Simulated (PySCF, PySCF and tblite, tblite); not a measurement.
# 2-bromobutane (C4H9Br): conformers and averaged spectra

Aim: find the conformers of 2-bromobutane (C4H9Br) (`CC[C@H](C)Br`), weigh them, and average their properties.

Programs: PySCF 2.14.0 with density-fitted response routines of our own, and tblite 0.8.0. All values are computed, except where a source is named. Atoms count from 0 throughout.

### Step 1. The molecule as given

14 atoms, charge 0, multiplicity 1; geometry from: MMFF94s geometry.

Bonds of the start (Å): C0–C1 1.51, C0–H5 1.09, C0–H6 1.10, C0–H7 1.09, C1–C2 1.55, C1–H8 1.09, C1–H9 1.09, C2–Br4 1.96, C2–C3 1.52, C2–H10 1.10, C3–H11 1.10, C3–H12 1.08, C3–H13 1.10.

### Step 2. GFN2-xTB relaxation, conformer 1

What the job is given:

```
{"job": {"xc": "GFN2-xTB", "basis": "xTB", "kind": "relax"}, "charge": 0, "multiplicity": 1}
C     -1.938000    -0.113400     0.081200
C     -0.528800    -0.049100    -0.471100
C      0.550400    -0.002600     0.638100
C      1.913800     0.339300     0.058800
Br     0.666400    -1.735000     1.549100
H     -2.139900    -1.035300     0.633100
H     -2.145800     0.739900     0.742100
H     -2.658000    -0.062900    -0.739500
H     -0.438300     0.843800    -1.081800
H     -0.361300    -0.911500    -1.121400
H      0.270500     0.723700     1.409000
H      2.229000    -0.409500    -0.675900
H      1.900900     1.316200    -0.405300
H      2.678300     0.356100     0.853900
```

On the command line:

```
OMP_NUM_THREADS=1 python ens_run.py task.json out
```

The driver reads the study from task.json and runs its stages one after another.

The log of the run:

```text
step      E/eV     max force
  0    -469.20355    0.844
  1    -469.22572    0.310
  2    -469.22928    0.129
  3    -469.23178    0.085
  4    -469.23279    0.105
  5    -469.23394    0.089
  6    -469.23474    0.063
  7    -469.23536    0.062
  8    -469.23589    0.078
  9    -469.23644    0.076
 10    -469.23692    0.055
 11    -469.23733    0.060
 12    -469.23774    0.048
 13    -469.23820    0.071
 14    -469.23864    0.076
 15    -469.23894    0.059
 16    -469.23912    0.044
 17    -469.23928    0.042
 18    -469.23947    0.044
 19    -469.23966    0.032
 20    -469.23966    0.032
 21    -469.23975    0.025
 22    -469.23993    0.025
 23    -469.23999    0.029
 24    -469.24013    0.031
 25    -469.24023    0.028
 26    -469.24035    0.029
 27    -469.24046    0.031
 28    -469.24058    0.036
 29    -469.24069    0.024
 30    -469.24077    0.026
 31    -469.24084    0.026
 32    -469.24092    0.031
 33    -469.24101    0.031
 34    -469.24111    0.032
 35    -469.24119    0.030
 36    -469.24128    0.023
 37    -469.24138    0.031
 38    -469.24148    0.031
 39    -469.24160    0.031
 40    -469.24171    0.030
 41    -469.24181    0.024
 42    -469.24186    0.020
 43    -469.24189    0.011
 44    -469.24190    0.009
 45    -469.24192    0.010
 46    -469.24193    0.010
 47    -469.24194    0.009
 48    -469.24195    0.008
 49    -469.24196    0.009
 50    -469.24197    0.009
 51    -469.24197    0.005
 52    -469.24198    0.006
 53    -469.24198    0.005
 54    -469.24199    0.006
 55    -469.24199    0.005
 56    -469.24200    0.006
 57    -469.24200    0.006
 58    -469.24201    0.007
 59    -469.24202    0.008
 60    -469.24202    0.009
 61    -469.24203    0.007
 62    -469.24203    0.006
 63    -469.24204    0.011
 64    -469.24205    0.009
 65    -469.24205    0.005
 66    -469.24205    0.004
```

Relaxing gained 0.038 eV and moved the atoms by 0.06 Å on average (rms).

GFN2-xTB relaxation, conformer 2:

What the job is given:

```
{"job": {"xc": "GFN2-xTB", "basis": "xTB", "kind": "relax"}, "charge": 0, "multiplicity": 1}
C     -1.599400    -0.416000     0.305100
C     -0.649100     0.757600     0.130500
C      0.632200     0.372800    -0.624800
C      1.503300    -0.627700     0.080000
Br     1.676600     2.009300    -0.903300
H     -2.538100    -0.071600     0.778400
H     -1.866200    -0.846500    -0.667600
H     -1.176600    -1.193700     0.942100
H     -0.383800     1.146200     1.132300
H     -1.174900     1.556500    -0.384400
H      0.372600     0.018700    -1.635400
H      2.429900    -0.815500    -0.462400
H      1.771500    -0.289900     1.102700
H      1.001500    -1.600800     0.184700
```

The log of the run:

```text
step      E/eV     max force
  0    -469.18422    1.051
  1    -469.21289    0.304
  2    -469.21684    0.187
  3    -469.22000    0.104
  4    -469.22101    0.080
  5    -469.22210    0.094
  6    -469.22258    0.060
  7    -469.22284    0.037
  8    -469.22284    0.037
  9    -469.22292    0.028
 10    -469.22310    0.019
 11    -469.22314    0.019
 12    -469.22321    0.019
 13    -469.22326    0.021
 14    -469.22336    0.026
 15    -469.22346    0.031
 16    -469.22355    0.026
 17    -469.22360    0.018
 18    -469.22364    0.016
 19    -469.22368    0.015
 20    -469.22372    0.017
 21    -469.22375    0.014
 22    -469.22378    0.012
 23    -469.22380    0.009
 24    -469.22382    0.009
 25    -469.22383    0.010
 26    -469.22384    0.009
 27    -469.22385    0.008
 28    -469.22386    0.008
 29    -469.22387    0.008
 30    -469.22388    0.007
 31    -469.22389    0.006
 32    -469.22389    0.005
 33    -469.22390    0.006
 34    -469.22390    0.005
 35    -469.22391    0.006
 36    -469.22391    0.007
 37    -469.22392    0.011
 38    -469.22393    0.012
 39    -469.22394    0.009
 40    -469.22395    0.007
 41    -469.22396    0.006
 42    -469.22396    0.006
 43    -469.22396    0.006
 44    -469.22397    0.006
 45    -469.22397    0.005
 46    -469.22397    0.007
 47    -469.22398    0.006
 48    -469.22398    0.005
 49    -469.22398    0.004
```

The energy fell by 0.040 eV, and the atoms moved 0.03 Å (root mean square).

**GFN2-xTB relaxation, conformer 3**

What the job is given:

```
{"job": {"xc": "GFN2-xTB", "basis": "xTB", "kind": "relax"}, "charge": 0, "multiplicity": 1}
C     -1.560700     0.258100    -0.365900
C     -0.675500    -0.214300     0.758800
C      0.774900    -0.571200     0.375100
C      1.488700     0.522600    -0.419700
Br     0.796700    -2.232300    -0.656600
H     -1.658200    -0.483800    -1.164600
H     -2.576800     0.455800     0.013600
H     -1.195100     1.200100    -0.794800
H     -1.138700    -1.087500     1.250400
H     -0.641200     0.571900     1.531900
H      1.332900    -0.805300     1.275300
H      2.535000     0.239800    -0.570900
H      1.039300     0.682800    -1.387900
H      1.477900     1.462800     0.133100
```

The log of the run:

```text
step      E/eV     max force
  0    -469.17140    0.868
  1    -469.19478    0.317
  2    -469.19815    0.152
  3    -469.20142    0.098
  4    -469.20244    0.125
  5    -469.20453    0.119
  6    -469.20544    0.079
  7    -469.20604    0.067
  8    -469.20654    0.069
  9    -469.20724    0.091
 10    -469.20792    0.070
 11    -469.20852    0.068
 12    -469.20911    0.078
 13    -469.20985    0.093
 14    -469.21058    0.094
 15    -469.21111    0.052
 16    -469.21143    0.055
 17    -469.21165    0.050
 18    -469.21185    0.038
 19    -469.21185    0.038
 20    -469.21193    0.035
 21    -469.21208    0.028
 22    -469.21214    0.038
 23    -469.21229    0.047
 24    -469.21241    0.031
 25    -469.21250    0.025
 26    -469.21256    0.022
 27    -469.21263    0.030
 28    -469.21271    0.026
 29    -469.21279    0.023
 30    -469.21287    0.026
 31    -469.21296    0.027
 32    -469.21306    0.030
 33    -469.21315    0.022
 34    -469.21324    0.026
 35    -469.21333    0.024
 36    -469.21341    0.031
 37    -469.21348    0.023
 38    -469.21354    0.018
 39    -469.21360    0.018
 40    -469.21365    0.017
 41    -469.21369    0.018
 42    -469.21371    0.014
 43    -469.21374    0.013
 44    -469.21378    0.021
 45    -469.21382    0.020
 46    -469.21384    0.017
 47    -469.21386    0.012
 48    -469.21388    0.011
 49    -469.21389    0.013
 50    -469.21390    0.008
 51    -469.21391    0.008
 52    -469.21392    0.009
 53    -469.21393    0.012
 54    -469.21394    0.014
 55    -469.21396    0.010
 56    -469.21397    0.011
 57    -469.21399    0.013
 58    -469.21401    0.019
 59    -469.21404    0.021
 60    -469.21406    0.012
 61    -469.21407    0.006
 62    -469.21408    0.005
 63    -469.21408    0.007
 64    -469.21408    0.005
 65    -469.21409    0.004
```

The energy fell by 0.043 eV, and the atoms moved 0.07 Å (root mean square).

### Step 3. DFT optimisation, start 1: PBE0-D3(BJ)/def2-SVP

What the job is given:

```
{"job": {"kind": "geom", "xc": "PBE0", "basis": "def2-SVP", "d3": "d3bj", "grid": 1, "maxiter": 40}, "charge": 0, "multiplicity": 1}
C     -1.940348    -0.134341     0.086056
C     -0.528466    -0.010449    -0.471920
C      0.538504     0.033842     0.611067
C      1.923997     0.312956     0.060817
Br     0.582299    -1.696766     1.570509
H     -2.049817    -1.053483     0.657533
H     -2.171417     0.706672     0.737373
H     -2.664033    -0.149469    -0.724989
H     -0.447097     0.913801    -1.051808
H     -0.324393    -0.845235    -1.146934
H      0.273809     0.762263     1.381170
H      2.197123    -0.432758    -0.683820
H      1.940716     1.295365    -0.409252
H      2.668444     0.297128     0.854357
```

The log of the run:

```text
step      E/eV     max force
  0    -74317.07610   0.8852
  1    -74317.10762   0.1878
  2    -74317.10827   0.0105
```

Wall time 38 s (1 thread of Intel Xeon at 2.70GHz, shared host); peak memory 0.5 GiB.

Gain 0.032 eV; displacement 0.03 Å root mean square.

### Step 4. DFT optimisation, start 2: PBE0-D3(BJ)/def2-SVP

What the job is given:

```
{"job": {"kind": "geom", "xc": "PBE0", "basis": "def2-SVP", "d3": "d3bj", "grid": 1, "maxiter": 40}, "charge": 0, "multiplicity": 1}
C     -1.607000    -0.418338     0.299363
C     -0.638975     0.751471     0.154471
C      0.616116     0.367513    -0.616274
C      1.502168    -0.633364     0.097759
Br     1.667121     2.016045    -0.946039
H     -2.531665    -0.075362     0.756694
H     -1.844026    -0.842985    -0.674088
H     -1.189938    -1.201443     0.927167
H     -0.356594     1.121376     1.143187
H     -1.142925     1.565461    -0.372650
H      0.357243     0.009047    -1.615488
H      2.423062    -0.796717    -0.458644
H      1.759180    -0.276423     1.093641
H      0.985556    -1.586755     0.188736
```

The log of the run:

```text
step      E/eV     max force
  0    -74317.03837   0.6158
  1    -74317.06812   0.1458
  2    -74317.06863   0.0103
```

Run time: 38 s. Hardware: 1 thread of Intel Xeon at 2.70GHz, shared host; peak memory 0.51 GiB.

Gain 0.030 eV; displacement 0.03 Å root mean square.

### Step 5. DFT optimisation, start 3: PBE0-D3(BJ)/def2-SVP

What the job is given:

```
{"job": {"kind": "geom", "xc": "PBE0", "basis": "def2-SVP", "d3": "d3bj", "grid": 1, "maxiter": 40}, "charge": 0, "multiplicity": 1}
C     -1.563590     0.235510    -0.378709
C     -0.666164    -0.178733     0.780835
C      0.752764    -0.553617     0.371273
C      1.494305     0.526135    -0.391768
Br     0.711595    -2.198439    -0.730592
H     -1.580774    -0.538275    -1.143454
H     -2.580334     0.383283    -0.023051
H     -1.224023     1.165530    -0.827989
H     -1.117194    -1.030272     1.296709
H     -0.594409     0.642196     1.500726
H      1.321038    -0.846534     1.257979
H      2.519283     0.217955    -0.588948
H      1.012409     0.733751    -1.344114
H      1.514417     1.441038     0.198938
```

The log of the run:

```text
step      E/eV     max force
  0    -74317.05676   0.6904
  1    -74317.08717   0.1481
  2    -74317.08752   0.0430
  3    -74317.08795   0.0190
```

Run time: 47 s. Hardware: 1 thread of Intel Xeon at 2.70GHz, shared host; peak memory 0.51 GiB.

Relaxing gained 0.031 eV and moved the atoms by 0.04 Å on average (rms).

### Step 6. Shieldings, conformer 1: WP04/pcSseg-1 in chloroform

What the job is given:

```
{"job": {"xc": "WP04", "basis": "pcSseg-1", "solvent": "chloroform", "kind": "nmr", "pop": true}, "charge": 0, "multiplicity": 1}
C     -1.952113    -0.139773     0.076863
C     -0.534860    -0.009275    -0.450654
C      0.548995     0.028714     0.611414
C      1.928787     0.303972     0.056149
Br     0.590621    -1.677048     1.603426
H     -2.079101    -1.077687     0.637385
H     -2.204519     0.691968     0.753567
H     -2.681033    -0.133936    -0.746930
H     -0.437848     0.930168    -1.025694
H     -0.307771    -0.825327    -1.157251
H      0.291578     0.763759     1.388793
H      2.212070    -0.456098    -0.687165
H      1.935514     1.289064    -0.438720
H      2.689001     0.311025     0.848977
```

The log of the run:

```text
coarse grid: 50304 points
cycle   1  E = -2748.6314789671  dE = -1.037e+00  |g| = 6.591e-01  |ddm| = 3.203e+00
cycle   2  E = -2748.6042663924  dE =  2.721e-02  |g| = 6.440e-01  |ddm| = 1.023e+00
cycle   3  E = -2748.7099820737  dE = -1.057e-01  |g| = 1.023e-01  |ddm| = 5.794e-01
cycle   4  E = -2748.7120681623  dE = -2.086e-03  |g| = 5.596e-02  |ddm| = 1.404e-01
cycle   5  E = -2748.7127508684  dE = -6.827e-04  |g| = 6.565e-03  |ddm| = 5.330e-02
cycle   6  E = -2748.7127597482  dE = -8.880e-06  |g| = 3.179e-03  |ddm| = 8.952e-03
cycle   7  E = -2748.7127618221  dE = -2.074e-06  |g| = 3.973e-04  |ddm| = 2.396e-03
final grid: 106256 points
cycle   8  E = -2748.7127026192  dE = -5.380e-08  |g| = 5.189e-04  |ddm| = 2.216e-03
cycle   9  E = -2748.7127025319  dE =  8.731e-08  |g| = 7.962e-04  |ddm| = 1.132e-03
cycle  10  E = -2748.7127026895  dE = -1.576e-07  |g| = 7.190e-05  |ddm| = 6.590e-04
cycle  11  E = -2748.7127026907  dE = -1.123e-09  |g| = 1.866e-05  |ddm| = 6.468e-05
cycle  12  E = -2748.7127026908  dE = -1.046e-10  |g| = 2.050e-06  |ddm| = 1.916e-05
converged SCF energy = -2748.7127026908

GIAO shielding tensors (ppm)
atom      isotropic    diamagn.    paramagn.     s11        s22        s33       span
  0 C      156.131     246.549     -90.418    145.162    151.603    171.629     26.467
  1 C      134.332     249.409    -115.077    120.769    126.838    155.389     34.620
  2 C      101.770     248.027    -146.257     59.035    106.683    139.590     80.555
  3 C      142.613     247.009    -104.396    119.839    137.288    170.712     50.873
  4 Br    2110.263    3130.991   -1020.727   1633.603   1685.300   3011.886   1378.283
  5 H       30.088      29.674       0.414     24.797     31.938     33.530      8.733
  6 H       30.691      29.731       0.959     26.911     28.421     36.739      9.828
  7 H       30.444      28.087       2.357     26.184     27.524     37.624     11.441
  8 H       29.908      32.264      -2.356     24.616     29.471     35.638     11.022
  9 H       30.095      31.963      -1.868     26.505     29.645     34.135      7.630
 10 H       27.762      31.679      -3.917     24.391     25.466     33.429      9.038
 11 H       29.989      29.838       0.151     26.961     28.217     34.789      7.828
 12 H       30.100      29.698       0.402     25.608     27.416     37.276     11.668
 13 H       29.819      28.352       1.467     25.158     28.446     35.853     10.695
```

Wall time 38 s (1 thread of Intel Xeon at 2.70GHz, shared host); peak memory 1.2 GiB.

Key values: HOMO -8.86 eV, LUMO -1.98 eV; dipole 2.75 D.

The fields below are evaluated on a grid from the run's orbitals.

Frontier orbitals at WP04/pcSseg-1, with the share of their density that lies nearest to each atom:

```csv
orbital,energy (eV),lies on
HOMO,-8.86,Br4 87 %
LUMO,-1.98,Br4 45 %; C2 36 %
```

ELF in a plane through or near 6 of the atoms.

Ten even steps from ' ' (0.00) to '@' (1.00):
```
                                                        
                                                        
                  ::==++++++==::..                      
                --++**##%%%%##++==..                    
              ..++##%%%%%%%%%%##**..                    
                ==**%%##++++%%##++      ..              
          ..      ..++********==..  **@@@@++..          
        ==@@@@**..  ..**##**--    --@@@@@@##::          
        %%@@@@@@**--++++--++==    ++@@@@%%==..          
        ##@@@@@@==--@@**::**%%++##**::::++--::          
        ..==**********##**%%**::##%%....%%@@%%==        
            ..++####++..  ==**==++**++%%@@@@@@%%..      
            ::##@@%%++    ##@@@@%%::..++@@@@@@##        
            ::##%%%%--  ..@@@@@@@@::  ..**%%##..        
              ..::::      ##@@@@%%..                    
                          ..====..                      
                                                        
                                                        
                                                        
                                                        
```
The map spans 10.7 Å across and 9.5 Å up, centred on the molecule. Atoms in the plane (x, y in Å): C0 (2.0, 0.0), C1 (0.6, -0.5), C2 (-0.6, 0.4), C3 (-1.9, -0.2), H7 (2.7, -0.7), H8 (0.4, -1.5).

log10 of the density (e/Å³) in the same plane.

Ten even steps from '0' (-4.0) to '9' (2.3):
```
0000000000011110000000000000
0000000011222221100000000000
0000000123344433220000000000
0000001233455544321000000000
0000001234566654432211000000
0000012344566665433322100000
0001223344566654444443210000
0001344444556654445554321000
0012345655566654456654321000
0012355666667666667765432100
0012345689666666667765532100
0001234566555566665665532100
0001234555544566654555432000
0000123444434566543343321000
0000012233223444432222110000
0000001111112233221100000000
0000000000000111100000000000
0000000000000000000000000000
0000000000000000000000000000
0000000000000000000000000000
```
The map spans 10.7 Å across and 9.5 Å up, centred on the molecule. Atoms in the plane (x, y in Å): C0 (2.0, 0.0), C1 (0.6, -0.5), C2 (-0.6, 0.4), C3 (-1.9, -0.2), H7 (2.7, -0.7), H8 (0.4, -1.5).

On the surface of density 0.002 e/bohr³ the electrostatic potential runs from -0.89 V near Br4 to 1.00 V near H12.

### Step 7. Single-point energy, conformer 1: PBE0/def2-TZVP in chloroform

The job, as its differences from that of step 6:

```diff
@@ -1,2 +1,2 @@
-{"job": {"xc": "WP04", "basis": "pcSseg-1", "solvent": "chloroform", "kind": "nmr", "pop": true}, "charge": 0, "multiplicity": 1}
+{"job": {"xc": "PBE0", "basis": "def2-TZVP", "solvent": "chloroform", "kind": "sp"}, "charge": 0, "multiplicity": 1}
 C     -1.952113    -0.139773     0.076863
```

The log of the run:

```text
coarse grid: 50304 points
cycle   1  E = -2731.5421158964  dE = -8.398e-01  |g| = 4.165e-01  |ddm| = 2.564e+00
cycle   2  E = -2731.5436483414  dE = -1.532e-03  |g| = 3.794e-01  |ddm| = 5.275e-01
cycle   3  E = -2731.5751492259  dE = -3.150e-02  |g| = 4.682e-02  |ddm| = 2.537e-01
cycle   4  E = -2731.5756227043  dE = -4.735e-04  |g| = 8.593e-03  |ddm| = 4.218e-02
cycle   5  E = -2731.5756361081  dE = -1.340e-05  |g| = 4.571e-03  |ddm| = 9.158e-03
cycle   6  E = -2731.5756409526  dE = -4.845e-06  |g| = 3.886e-04  |ddm| = 2.986e-03
final grid: 106256 points
cycle   7  E = -2731.5756122830  dE = -8.876e-08  |g| = 4.735e-04  |ddm| = 4.883e-03
cycle   8  E = -2731.5756122335  dE =  4.950e-08  |g| = 6.493e-04  |ddm| = 7.857e-04
cycle   9  E = -2731.5756123361  dE = -1.026e-07  |g| = 4.599e-05  |ddm| = 4.324e-04
cycle  10  E = -2731.5756123367  dE = -5.307e-10  |g| = 1.118e-05  |ddm| = 4.580e-05
converged SCF energy = -2731.5756123367
```

Wall time 23 s (1 thread of Intel Xeon at 2.70GHz, shared host); peak memory 0.96 GiB.

This run: HOMO -7.85 eV, LUMO 0.17 eV; dipole 2.92 D.

### Step 8. Shieldings, conformer 2: WP04/pcSseg-1 in chloroform

What the job is given:

```
{"job": {"xc": "WP04", "basis": "pcSseg-1", "solvent": "chloroform", "kind": "nmr", "pop": false}, "charge": 0, "multiplicity": 1}
C     -1.607584    -0.419908     0.302180
C     -0.644756     0.749342     0.144171
C      0.627117     0.381260    -0.604495
C      1.507076    -0.632163     0.093755
Br     1.669886     2.020494    -0.926640
H     -2.542250    -0.086811     0.777360
H     -1.870946    -0.859249    -0.673595
H     -1.189695    -1.222321     0.928992
H     -0.369216     1.155849     1.131841
H     -1.143378     1.567934    -0.397943
H      0.377613     0.036086    -1.619023
H      2.425101    -0.824253    -0.478011
H      1.791685    -0.279438     1.096800
H      0.968669    -1.587296     0.202441
```

The log of the run:

```text
coarse grid: 50304 points
cycle   1  E = -2748.6310886725  dE = -1.040e+00  |g| = 6.590e-01  |ddm| = 3.210e+00
cycle   2  E = -2748.5985455113  dE =  3.254e-02  |g| = 6.583e-01  |ddm| = 1.026e+00
cycle   3  E = -2748.7084738757  dE = -1.099e-01  |g| = 1.129e-01  |ddm| = 5.982e-01
cycle   4  E = -2748.7110844420  dE = -2.611e-03  |g| = 6.287e-02  |ddm| = 1.648e-01
cycle   5  E = -2748.7118822480  dE = -7.978e-04  |g| = 7.550e-03  |ddm| = 6.023e-02
cycle   6  E = -2748.7118941528  dE = -1.190e-05  |g| = 3.724e-03  |ddm| = 1.062e-02
cycle   7  E = -2748.7118970118  dE = -2.859e-06  |g| = 3.412e-04  |ddm| = 2.792e-03
final grid: 106256 points
cycle   8  E = -2748.7119402830  dE = -1.353e-07  |g| = 4.171e-04  |ddm| = 2.756e-03
cycle   9  E = -2748.7119402204  dE =  6.255e-08  |g| = 6.595e-04  |ddm| = 9.835e-04
cycle  10  E = -2748.7119403294  dE = -1.090e-07  |g| = 5.681e-05  |ddm| = 5.790e-04
cycle  11  E = -2748.7119403301  dE = -6.771e-10  |g| = 1.884e-05  |ddm| = 5.939e-05
converged SCF energy = -2748.7119403301

GIAO shielding tensors (ppm)
atom      isotropic    diamagn.    paramagn.     s11        s22        s33       span
  0 C      156.531     247.830     -91.299    146.082    151.552    171.959     25.877
  1 C      133.330     248.483    -115.153    112.360    130.409    157.222     44.861
  2 C      104.618     246.814    -142.195     62.665    103.433    147.757     85.092
  3 C      145.974     248.196    -102.223    131.968    137.265    168.689     36.721
  4 Br    2020.316    3129.930   -1109.614   1355.092   1687.695   3018.162   1663.070
  5 H       30.420      28.165       2.254     26.210     27.663     37.386     11.176
  6 H       30.733      30.319       0.414     26.776     28.909     36.513      9.737
  7 H       30.529      31.191      -0.662     26.003     29.931     35.652      9.649
  8 H       29.948      31.311      -1.363     25.735     31.065     33.044      7.309
  9 H       29.696      30.404      -0.708     23.844     31.398     33.847     10.003
 10 H       27.712      31.079      -3.367     23.089     27.136     32.910      9.822
 11 H       29.946      28.729       1.217     25.416     28.643     35.779     10.363
 12 H       30.257      30.222       0.035     27.292     28.430     35.049      7.757
 13 H       29.881      31.147      -1.267     24.649     28.701     36.291     11.642
```

Run time: 24 s. Hardware: 1 thread of Intel Xeon at 2.70GHz, shared host; peak memory 1.1 GiB.

Key values: HOMO -8.88 eV, LUMO -2.01 eV; dipole 2.82 D.

(Continued in part 2 of 2.)
